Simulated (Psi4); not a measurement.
# CHAlFO+ (SMILES [O+]#[C][AlH][F]) at FT97/cc-pV(T+d)Z

Aim: the energy difference between two shapes of CHAlFO+ at FT97/cc-pV(T+d)Z, from 2 runs. 

The results are computed with Psi4 1.11.

3 further runs of the same task are left out: 3 set aside as unsound or not needed.

## 1. The molecule

CHAlFO+ has 5 atoms, charge +1, and is taken as a singlet. SMILES: `[O+]#[C][AlH][F]`. Geometry: a GFN2-xTB relaxation, a rough one for these elements and not checked as a minimum.

Bond lengths: O1–C2 1.103 Å, C2–Al3 2.205 Å, Al3–F4 1.616 Å, Al3–H5 1.492 Å. Angles: O1–C2–Al3 171.0°, C2–Al3–F4 96.6°, C2–Al3–H5 117.4°, F4–Al3–H5 146.0°.

## 2. Energy and forces at FT97/cc-pV(T+d)Z

chalfo.xyz

```xyz
5
CHAlFO
O      0.875470    -1.765280     1.316800
C      0.590070    -0.886690     0.714870
Al    -0.292060     0.719910    -0.510680
F     -1.742320     0.033220    -0.702740
H      0.568840     1.898850    -0.818240
```

chalfo.py

```python
import psi4

psi4.set_memory('1600 MB')
psi4.set_num_threads(1)
psi4.set_output_file('output.dat', False)

with open('chalfo.xyz') as f:
    atoms = ''.join(f.readlines()[2:])
m = psi4.geometry('1 1\n' + atoms + '')

psi4.set_options({
    'basis': 'cc-pV(T+d)Z',
    'scf_type': 'pk',
})

E, wfn = psi4.gradient("ft97", return_wfn=True)
print('gradient / Eh bohr^-1')
print(E.np.round(6))
print(f'energy = {wfn.energy():.10f} Eh')
```

Run with:

```sh
$ python chalfo.py
```

output.dat:

```text
[...]
  Running in c1 symmetry.
[...]
  Nuclear repulsion =  125.006586218126358
[...]
  Multiplicity = 1
[...]
  Nalpha       = 18
  Nbeta        = 18
[...]
    Number of basis functions: 143
[...]
   @RKS iter   1:  -455.77243126139740   -2.60976e-01   4.59051e-03 ADIIS/DIIS
[...]
   @RKS iter  13:  -455.90762729428155   -2.72848e-12   2.83849e-09 DIIS
[...]
    Orbital Energies [Eh]
    ---------------------
    Doubly Occupied:
       1A    -55.722234     2A    -24.457196     3A    -19.124453
       4A    -10.274229     5A     -4.230894     6A     -2.822759
       7A     -2.818929     8A     -2.811750     9A     -1.343708
      10A     -1.277408    11A     -0.766904    12A     -0.688535
      13A     -0.688420    14A     -0.678380    15A     -0.613535
      16A     -0.572208    17A     -0.570617    18A     -0.547390
[...]
  @RKS Final Energy:  -455.90762729428155
   => Energetics <=
    Nuclear Repulsion Energy =            125.0065862181263583
    One-Electron Energy =                -870.8911809884361901
    Two-Electron Energy =                 333.0272270263508858
    DFT Exchange-Correlation Energy =     -43.0502595503225933
    Empirical Dispersion Energy =           0.0000000000000000
    VV10 Nonlocal Energy =                  0.0000000000000000
    Total Energy =                       -455.9076272942815535
[...]
 Multipole Moments:
 ------------------------------------------------------------------------------------
     Multipole            Electronic (a.u.)      Nuclear  (a.u.)        Total (a.u.)
 ------------------------------------------------------------------------------------
 L = 1.  Multiply by 2.5417464519 to convert [e a0] to [Debye]
 Dipole X            :         -1.0658467            2.2126737            1.1468270
 Dipole Y            :         -0.1796595            0.8632822            0.6836228
 Dipole Z            :         -0.3250191            0.3966774            0.0716583
 Magnitude           :                                                    1.3370442
[...]
  -Total Gradient:
     Atom            X                  Y                   Z
    ------   -----------------  -----------------  -----------------
       1       -0.018767739755     0.051964413577    -0.036195522138
       2        0.019138603607    -0.052009046099     0.036304320734
       3       -0.001589879489     0.011256937957    -0.006679322024
       4        0.015606340768     0.007409412742     0.002043392802
       5       -0.011964980232    -0.015348976836     0.003702529828
[...]
```

The script printed:

```text
gradient / Eh bohr^-1
[[-0.018768  0.051964 -0.036196]
 [ 0.019139 -0.052009  0.036304]
 [-0.00159   0.011257 -0.006679]
 [ 0.015606  0.007409  0.002043]
 [-0.011965 -0.015349  0.003703]]
energy = -455.9076272943 Eh
```

Wall time 67 s (1 thread of Intel Xeon 6975P-C (Granite Rapids), shared host); peak memory 1.3 GiB.

## 3. The distorted shape at the same level

job.in

```
memory 1600 mb

molecule m {
  1 1
  O      0.878340    -1.773179     1.320704
  C      0.612624    -0.888472     0.704645
  Al    -0.306906     0.701800    -0.483570
  F     -1.712367     0.018846    -0.742169
  H      0.545512     1.891884    -0.798031
}

set globals {
  reference rks
  scf_type  pk
}

gradient("ft97/cc-pV(T+d)Z")
```

Run with:

```sh
$ psi4 -n 1 job.in job.out
```

job.out:

```text
[...]
  Running in c1 symmetry.
[...]
  Nuclear repulsion =  125.834055720604653
[...]
  Multiplicity = 1
[...]
  Nalpha       = 18
  Nbeta        = 18
[...]
    Number of basis functions: 143
[...]
   @RKS iter   1:  -455.77213501753442   -2.52404e-01   4.59699e-03 DIIS/ADIIS
[...]
   @RKS iter  13:  -455.90667075589721    5.11591e-13   2.85348e-09 DIIS
[...]
    Orbital Energies [Eh]
    ---------------------
    Doubly Occupied:
       1A    -55.716802     2A    -24.460497     3A    -19.127546
       4A    -10.278347     5A     -4.226774     6A     -2.818535
       7A     -2.814680     8A     -2.807910     9A     -1.341642
      10A     -1.285374    11A     -0.770309    12A     -0.689320
      13A     -0.687832    14A     -0.679461    15A     -0.617913
      16A     -0.579359    17A     -0.576330    18A     -0.545484
[...]
  @RKS Final Energy:  -455.90667075589721
   => Energetics <=
    Nuclear Repulsion Energy =            125.8340557206046526
    One-Electron Energy =                -872.5124203348838137
    Two-Electron Energy =                 333.8268825148093129
    DFT Exchange-Correlation Energy =     -43.0551886564273403
    Empirical Dispersion Energy =           0.0000000000000000
    VV10 Nonlocal Energy =                  0.0000000000000000
    Total Energy =                       -455.9066707558972098
[...]
 Multipole Moments:
 ------------------------------------------------------------------------------------
     Multipole            Electronic (a.u.)      Nuclear  (a.u.)        Total (a.u.)
 ------------------------------------------------------------------------------------
 L = 1.  Multiply by 2.5417464519 to convert [e a0] to [Debye]
 Dipole X            :         -1.0909653            2.1820455            1.0910801
 Dipole Y            :         -0.2229545            0.8757207            0.6527663
 Dipole Z            :         -0.2578576            0.4269826            0.1691249
 Magnitude           :                                                    1.2826390
[...]
  -Total Gradient:
     Atom            X                  Y                   Z
    ------   -----------------  -----------------  -----------------
       1       -0.013396715350     0.034525117350    -0.024198213607
       2        0.014091657683    -0.032831106700     0.022861563231
       3       -0.023909439929    -0.002822951902    -0.007176985672
       4        0.036796954071     0.018444012577     0.005611417609
       5       -0.010580208381    -0.014238764521     0.002596287363
[...]
```

It took 79 s on 1 thread of Intel Xeon 6975P-C (Granite Rapids), shared host; peak memory 1.3 GiB.

## 4. Summary of results

At FT97/cc-pV(T+d)Z:

| quantity | value |
| --- | --- |
| first shape: total energy | -455.90763 Eh |
| first shape: HOMO energy | -14.90 eV |
| first shape: LUMO energy | -9.49 eV |
| first shape: HOMO–LUMO gap | 5.40 eV |
| first shape: largest force on an atom | 3.407 eV/Å |
| distorted shape: total energy | -455.90667 Eh |
| distorted shape: HOMO energy | -14.84 eV |
| distorted shape: LUMO energy | -9.61 eV |
| distorted shape: HOMO–LUMO gap | 5.23 eV |
| distorted shape: largest force on an atom | 2.275 eV/Å |
| energy change with the atoms displaced | 0.026 eV |

**Reading.** With the atoms displaced the energy rises by 0.03 eV (2.5 kJ/mol). The first shape isn't relaxed at this level, so the change isn't measured from a minimum. The largest force (first shape) is 3.41 eV/Å: the shape isn't a stationary point for this species at this level.
